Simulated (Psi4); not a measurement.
**BCl2F (dichlorofluoroborane) at MN15/aug-cc-pVDZ (sweep point 6)**

What is the vertical singlet–triplet gap of BCl2F (dichlorofluoroborane) at MN15/aug-cc-pVDZ (sweep point 6)? 

The results are computed with Psi4 1.11.

4 further runs of the same task are left out: 4 set aside as unsound or not needed.

## Step 1: The structure to begin with

BCl2F: 4 atoms, total charge 0, spin state singlet. SMILES: `FB(Cl)Cl`. The shape is that of a PBE0-D4/def2-TZVP optimisation.

Bond lengths: F1–B2 1.310 Å, B2–Cl3 1.739 Å, B2–Cl4 1.739 Å. Angles: F1–B2–Cl3 119.3°, F1–B2–Cl4 119.3°, Cl3–B2–Cl4 121.5°.

## Step 2: A single-point energy at MN15/aug-cc-pVDZ (sweep point 6)

job.in reads:

```
memory 1.6 GB

molecule system {
  0 1
  F      0.114370    -1.165320    -0.781190
  B      0.007910    -0.080610    -0.054040
  Cl    -1.549540     0.373780     0.571420
  Cl     1.427260     0.872140     0.263810
  symmetry c1
}

set {
  basis aug-cc-pVDZ
  puream true
  scf_type pk
  dft_radial_points 99
  dft_spherical_points 590
}

E, wfn = energy('mn15', return_wfn=True)
print_variables()
```

Run with:

```console
$ psi4 -n 1 job.in job.out
```

job.out:

```text
[...]
  Running in c1 symmetry.
[...]
  Nuclear repulsion =  181.669072785720459
[...]
  Multiplicity = 1
[...]
  Nalpha       = 24
  Nbeta        = 24
[...]
    Number of basis functions: 100
[...]
   @RKS iter   1: -1044.86233504684174   -1.94042e-01   4.26362e-03 DIIS/ADIIS
[...]
   @RKS iter   8: -1044.92983647955089   -9.62154e-09   2.82316e-07 DIIS
[...]
    Orbital Energies [Eh]
    ---------------------
    Doubly Occupied:
       1A   -100.406598     2A   -100.406598     3A    -24.352962
       4A     -9.193807     5A     -9.193741     6A     -7.221055
       7A     -7.221051     8A     -7.213466     9A     -7.213465
      10A     -7.210605    11A     -7.210605    12A     -6.870493
      13A     -1.297750    14A     -0.919995    15A     -0.887355
      16A     -0.644898    17A     -0.569320    18A     -0.559802
      19A     -0.540344    20A     -0.453035    21A     -0.426867
      22A     -0.413184    23A     -0.392734    24A     -0.377060
[...]
  @RKS Final Energy: -1044.92983647955089
   => Energetics <=
    Nuclear Repulsion Energy =            181.6690727857204593
    One-Electron Energy =               -1804.9217643490110277
    Two-Electron Energy =                 618.6944843968047962
    DFT Exchange-Correlation Energy =     -40.3716293130650783
    Empirical Dispersion Energy =           0.0000000000000000
    VV10 Nonlocal Energy =                  0.0000000000000000
    Total Energy =                      -1044.9298364795508860
[...]
 Multipole Moments:
 ------------------------------------------------------------------------------------
     Multipole            Electronic (a.u.)      Nuclear  (a.u.)        Total (a.u.)
 ------------------------------------------------------------------------------------
 L = 1.  Multiply by 2.5417464519 to convert [e a0] to [Debye]
 Dipole X            :          0.0739128           -0.0786930           -0.0047802
 Dipole Y            :         -0.7531220            0.8018151            0.0486931
 Dipole Z            :         -0.5048749            0.5375133            0.0326384
 Magnitude           :                                                    0.0588144
[...]
```

Wall time 29 s (1 thread of Intel Xeon at 2.70GHz, shared host); peak memory 0.86 GiB.

## Step 3: The triplet, same level

job.in reads:

```
memory 1600 MB

molecule molecule1 {
  0 3
  F      0.114370    -1.165320    -0.781190
  B      0.007910    -0.080610    -0.054040
  Cl    -1.549540     0.373780     0.571420
  Cl     1.427260     0.872140     0.263810
  symmetry c1
}

set {
  basis                aug-cc-pVDZ
  reference            uks
  puream               true
  scf_type             pk
  dft_radial_points    99
  dft_spherical_points 590
  maxiter              100
}

e_tot = energy('mn15')
```

Run with:

```console
$ psi4 -i job.in -o job.out -n 1
```

job.out:

```text
[...]
  Running in c1 symmetry.
[...]
  Nuclear repulsion =  181.669072785720459
[...]
  Multiplicity = 3
[...]
  Nalpha       = 25
  Nbeta        = 23
[...]
    Number of basis functions: 100
[...]
   @UKS iter   1: -1044.58255032607804    8.57430e-02   4.74661e-03 DIIS/ADIIS
[...]
   @UKS iter  11: -1044.67999135363902   -2.04333e-07   4.43553e-07 DIIS
[...]
   @S^2 Observed:                2.006372857E+00
[...]
    Orbital Energies [Eh]
    ---------------------
    Alpha Occupied:
       1A   -100.457984     2A   -100.457981     3A    -24.297082
       4A     -9.241221     5A     -9.241160     6A     -7.270404
       7A     -7.270401     8A     -7.262956     9A     -7.262952
      10A     -7.254931    11A     -7.254928    12A     -6.767859
      13A     -1.243722    14A     -0.947158    15A     -0.919897
      16A     -0.607063    17A     -0.551261    18A     -0.550140
      19A     -0.521236    20A     -0.453673    21A     -0.452569
      22A     -0.446207    23A     -0.426436    24A     -0.424390
      25A     -0.127894
    Alpha Virtual:
[...]
  @UKS Final Energy: -1044.67999135363902
   => Energetics <=
    Nuclear Repulsion Energy =            181.6690727857204593
    One-Electron Energy =               -1804.2302099708995229
    Two-Electron Energy =                 618.2410868001052222
    DFT Exchange-Correlation Energy =     -40.3599409685650130
    Empirical Dispersion Energy =           0.0000000000000000
    VV10 Nonlocal Energy =                  0.0000000000000000
    Total Energy =                      -1044.6799913536390250
[...]
 Multipole Moments:
 ------------------------------------------------------------------------------------
     Multipole            Electronic (a.u.)      Nuclear  (a.u.)        Total (a.u.)
 ------------------------------------------------------------------------------------
 L = 1.  Multiply by 2.5417464519 to convert [e a0] to [Debye]
 Dipole X            :          0.0294242           -0.0786930           -0.0492688
 Dipole Y            :         -0.2995311            0.8018151            0.5022841
 Dipole Z            :         -0.2007959            0.5375133            0.3367174
 Magnitude           :                                                    0.6067086
[...]
```

It took 61 s on 1 thread of Intel Xeon at 2.70GHz, shared host; peak memory 0.86 GiB.

## Step 4: Summary of results

Level: MN15/aug-cc-pVDZ (sweep point 6).

| quantity | value |
| --- | --- |
| singlet: total energy | -1044.92984 Eh |
| singlet: dipole moment | 0.15 D |
| singlet: HOMO energy | -10.26 eV |
| singlet: LUMO energy | -0.58 eV |
| singlet: HOMO–LUMO gap | 9.69 eV |
| triplet: total energy | -1044.67999 Eh |
| triplet: dipole moment | 1.54 D |
| triplet: HOMO energy (highest over α and β) | -3.48 eV |
| triplet: ⟨S²⟩ | 2.006 |
| vertical energy of the triplet above the singlet | 6.799 eV |

What this shows: At this shape the triplet lies 6.80 eV (157 kcal/mol) above the singlet.
